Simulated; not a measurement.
# C2H6BISi: single point in a Gaussian basis in Python

Aim: a single point in a Gaussian basis, for C2H6BISi, run from a script. SMILES: CB1C[SiH]1I.

Computed with an electronic-structure code, driven from Python. Level of theory: PBE0/def2-SVP.

### Step 1. The structure

Bond lengths: C1–B2 1.517 Å, B2–C3 1.552 Å, B2–Si4 2.087 Å, C3–Si4 1.796 Å, Si4–I5 2.411 Å, C1–H6 1.148 Å, C1–H7 1.137 Å, C1–H8 1.081 Å, C3–H9 1.113 Å, C3–H10 1.096 Å, Si4–H11 1.537 Å. Angles (14 of 21 angles, heavy atoms first): C1–B2–C3 150.2°, C1–B2–Si4 152.9°, C3–B2–Si4 56.9°, B2–C3–Si4 76.7°, B2–Si4–C3 46.4°, B2–Si4–I5 107.2°, C3–Si4–I5 118.5°, B2–C1–H6 112.5°, B2–C1–H7 110.6°, B2–C1–H8 112.9°, B2–C3–H9 113.8°, B2–C3–H10 115.4°, Si4–C3–H9 108.9°, Si4–C3–H10 114.1°.

The script holds or builds the structure itself.

### Step 2. The script

c2h6bisi.py

```python
"""Single point of C2H6BISi."""

import warnings

import dft as az
from ase import Atoms
import numpy as np
import pandas as pd

BASIS_SET = "def2-SVP"
XC = "PBE0"


def main() -> None:
    warnings.simplefilter("ignore", az.DeckWarning)

    atoms = Atoms(["C", "B", "C", "Si", "I", "H", "H", "H", "H", "H", "H"], positions=[
        (-1.5003, 0.6489, -0.7229),
        (-0.2454, -0.0185, -0.1921),
        (1.0147, -0.8942, -0.424),
        (1.135, -0.4509, 1.3119),
        (2.2204, 1.6205, 1.8976),
        (-1.2727, 1.4325, -1.5307),
        (-2.0224, 1.2329, 0.101),
        (-2.1987, -0.0528, -1.1574),
        (1.8244, -0.3762, -0.9848),
        (0.8209, -1.9583, -0.6017),
        (0.2895, -1.2409, 2.3237),
    ])
    geometry = az.Crystal.molecule_from_ase(atoms)

    calc = (
        geometry.calculation()
        .basis(gaussian=BASIS_SET)
        .functional(XC)
        .forces()
    )
    result = calc.run()
    rep = result.report

    print("reference energy %16.6f eV" % rep["reference_energy_ev"])
    print("total energy     %16.6f eV" % rep["free_energy_ev"])
    print("occupied orbitals outside the frozen core (up, down):", rep["n_occupied"], " frozen:", rep["n_frozen"], " virtual:", rep["n_virtual"])

    field = rep["mean_field"]
    print("<S^2> =", round(abs(field["state"]["spin_squared"]), 4), " all-electron relativity setting:", field["relativity"])
    print("passes:", field["passes"])
    if "symmetry" in field:
        print("occupied orbitals by irrep:", field["symmetry"]["occupied"])

    symbols = [site.symbol for site in geometry.cartesian_sites]
    print("forces (eV/A)")
    for symbol, f in zip(symbols, rep["forces_ev_ang"]):
        print(f"  {symbol:2s} {f[0]:9.4f} {f[1]:9.4f} {f[2]:9.4f}")

    charges = rep["charge_distribution"]
    table = pd.DataFrame({"atom": symbols, "mulliken": charges["mulliken_charges_e"], "lowdin": charges["lowdin_charges_e"]})
    print(table.round(3).to_string())
    print("dipole (e A):", np.round(charges["dipole_moment_e_ang"], 4) + 0.0)


if __name__ == "__main__":
    main()
```

### Step 3. The run

The run is started by

```bash
> python c2h6bisi.py
```

What it wrote:

```text
reference energy    -18814.207853 eV
total energy        -18814.207853 eV
occupied orbitals outside the frozen core (up, down): [31, 31]  frozen: 0  virtual: [85, 85]
<S^2> = 0.0  all-electron relativity setting: none
passes: {'evaluations': 17, 'products': 14}
occupied orbitals by irrep: [{'A': 31}, {'A': 31}]
forces (eV/A)
  C    -0.4541    2.4545    0.2129
  B     1.7102   -0.4530    1.2847
  C    -0.1810    0.0915   -2.2178
  Si   -2.2381    0.3227    2.0623
  I     0.3722    0.2397    0.2299
  H    -0.0832   -1.0257    0.7290
  H     0.3114   -0.6395   -0.8497
  H    -0.4788   -0.5158   -0.3940
  H    -0.2968   -0.6935   -0.2936
  H     0.4551   -0.1668   -0.4444
  H     0.8832    0.3860   -0.3193
   atom  mulliken  lowdin
0     C    -0.130   0.023
1     B    -0.039  -0.329
2     C    -0.212  -0.067
3    Si     0.048  -0.012
4     I    -0.146   0.098
5     H     0.086   0.072
6     H     0.090   0.042
7     H     0.074   0.042
8     H     0.119   0.079
9     H     0.109   0.070
10    H     0.002  -0.018
dipole (e A): [-0.2239 -0.1754 -0.3829]
```

Run time: 9.5 s. Hardware: 1 thread of Arm Neoverse V1, shared host; peak memory 0.37 GiB.

### Step 4. The run's own record

The report of the run holds:

```csv
item,value
SCF cycles in all,21
orbitals,116
total energy (eV),-18814.20785
```

### Step 5. The command-line twin

The engine's input of that run, saved to a file, gives the whole log.

input.yaml

```yaml
crystal:
  periodic: [false, false, false]
  atoms:
    - { symbol: C, position_ang: [-1.5003, 0.6489, -0.7229] }
    - { symbol: B, position_ang: [-0.2454, -0.0185, -0.1921] }
    - { symbol: C, position_ang: [1.0147, -0.8942, -0.424] }
    - { symbol: Si, position_ang: [1.135, -0.4509, 1.3119] }
    - { symbol: I, position_ang: [2.2204, 1.6205, 1.8976] }
    - { symbol: H, position_ang: [-1.2727, 1.4325, -1.5307] }
    - { symbol: H, position_ang: [-2.0224, 1.2329, 0.101] }
    - { symbol: H, position_ang: [-2.1987, -0.0528, -1.1574] }
    - { symbol: H, position_ang: [1.8244, -0.3762, -0.9848] }
    - { symbol: H, position_ang: [0.8209, -1.9583, -0.6017] }
    - { symbol: H, position_ang: [0.2895, -1.2409, 2.3237] }
basis:
  gaussian: { orbitals: def2-SVP }
hamiltonian:
  xc: pbe0
output:
  forces: true
```

The run is started by

```bash
> dft run input.yaml --threads 1 --pin off --max-ram 4096MiB --backend cpu --events-out ev --progress --plain --runs-dir out
```

What it wrote, shortened:

```text
Warning: RAYON_NUM_THREADS=1 ignored (pool sized by the plan → 1); use --threads N
[...]
Functional definition: PBE0
[...]
1249 factors; integrals over basis functions are off by at most 1.1e-3 eV
[...]
mean field -18814.20782439 eV, -691.4093848182 hartree, gradient 1.6e-5 eV, S^2 0.000000; 0 other end points of the search recorded, 0 dependent functions left out
[...]
reference -18814.20785343 eV, -691.4093858856 hartree; 31, 31 occupied and 85, 85 virtual orbitals, 1249 factors
Total energy: -18814.20785343 eV, -691.4093858856 hartree
Atom 0 at    -1.500300     0.648900    -0.722900 Å, force    -0.454131     2.454485     0.212923 eV/Å
Atom 1 at    -0.245400    -0.018500    -0.192100 Å, force     1.710190    -0.453006     1.284676 eV/Å
Atom 2 at     1.014700    -0.894200    -0.424000 Å, force    -0.181022     0.091458    -2.217842 eV/Å
Atom 3 at     1.135000    -0.450900     1.311900 Å, force    -2.238147     0.322709     2.062286 eV/Å
Atom 4 at     2.220400     1.620500     1.897600 Å, force     0.372201     0.239667     0.229947 eV/Å
Atom 5 at    -1.272700     1.432500    -1.530700 Å, force    -0.083160    -1.025700     0.728988 eV/Å
Atom 6 at    -2.022400     1.232900     0.101000 Å, force     0.311353    -0.639520    -0.849722 eV/Å
Atom 7 at    -2.198700    -0.052800    -1.157400 Å, force    -0.478789    -0.515778    -0.393972 eV/Å
Atom 8 at     1.824400    -0.376200    -0.984800 Å, force    -0.296796    -0.693507    -0.293616 eV/Å
Atom 9 at     0.820900    -1.958300    -0.601700 Å, force     0.455128    -0.166788    -0.444385 eV/Å
Atom 10 at     0.289500    -1.240900     2.323700 Å, force     0.883173     0.385981    -0.319284 eV/Å
Dipole moment:    -0.223910    -0.175440    -0.382863 e Å
```

It took 8.8 s on 1 thread of Arm Neoverse V1, shared host; peak memory 0.26 GiB.

Script and command line differ by 0.000 meV in the energy.

### Step 6. Outcome

| quantity | value |
| --- | --- |
| total energy | -18814.2079 eV |
| largest force | 3.060 eV/Å |
| dipole moment | 2.29 D |

**Reading.** Forces reach 3.06 eV/Å, so the atoms aren't at rest. The geometry is a force-field or estimated start, not a minimum of this method, and the basis set is short of its limit. def2 sets replace the cores of elements past krypton by effective core potentials. The Löwdin charges here are taken after orthogonalising the functions within each atom; they differ from plain Löwdin charges, and their signs can be unphysical.
